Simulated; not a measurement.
# MgCdS2: the cost of one run

Method: DFT PBE, scalar-relativistic, plane waves, PAW.

**1. The structure to begin with**

Symmetry: P-6m2, No. 187, hexagonal system. The conventional cell has a = 3.997 Å, b = 3.997 Å, c = 6.422 Å, α = 90.00°, β = 90.00°, γ = 120.00°. Mg (site symmetry -6m2) has 3 S at 2.31 Å in its first shell of neighbours. Cd (site symmetry -6m2) is surrounded by 3 S at 2.31 Å. Around S (site symmetry -6m2) lie 3 Mg at 2.31 Å. Around S (site symmetry -6m2) lie 3 Cd at 2.31 Å.

Structure file:

```
CELL_PARAMETERS angstrom
3.99719 0.00000 0.00000
-1.99860 3.46167 0.00000
0.00000 0.00000 6.42180
ATOMIC_POSITIONS crystal
Mg 0.66667 0.33333 0.50000
Cd 0.00000 0.00000 0.00000
S 0.00000 0.00000 0.50000
S 0.33333 0.66667 0.00000
```

A structure generator made this guess: random cell by space group and Wyckoff sites (P-6m2, No. 187). The dimensions are guesses.

**2. A first look at the guess**

input.yaml

```yaml
crystal:
  lattice:
    - [3.9971901, 0.0, 0.0]
    - [-1.99859505, 3.46166817, 0.0]
    - [0.0, 0.0, 6.42179778]
  atoms:
    - { symbol: Mg, position: [0.66666667, 0.33333333, 0.5] }
    - { symbol: Cd, position: [0.0, 0.0, 0.0] }
    - { symbol: S, position: [0.0, 0.0, 0.5] }
    - { symbol: S, position: [0.33333333, 0.66666667, 0.0] }
basis:
  ecutwfc: 420
kpoints:
  mp_grid: { grid: [6, 6, 4] }
hamiltonian:
  xc: pbe
scf:
  occupations: { method: gaussian, width: 0.1 }
  lower_state_search: "off"
output:
  forces: true
  stress: true
  eigenvalues: true
```

The run is started by

```sh
$ dft run input.yaml --threads 1 --pin off --max-ram 2560MiB --backend cpu --events-out ev --progress --plain --runs-dir out
```

Q: Estimate wall time and peak memory on 1 thread of Intel Xeon at 2.50GHz (Skylake/Cascade Lake), shared host.

About 7.4 s, with a peak of 0.35 GiB.
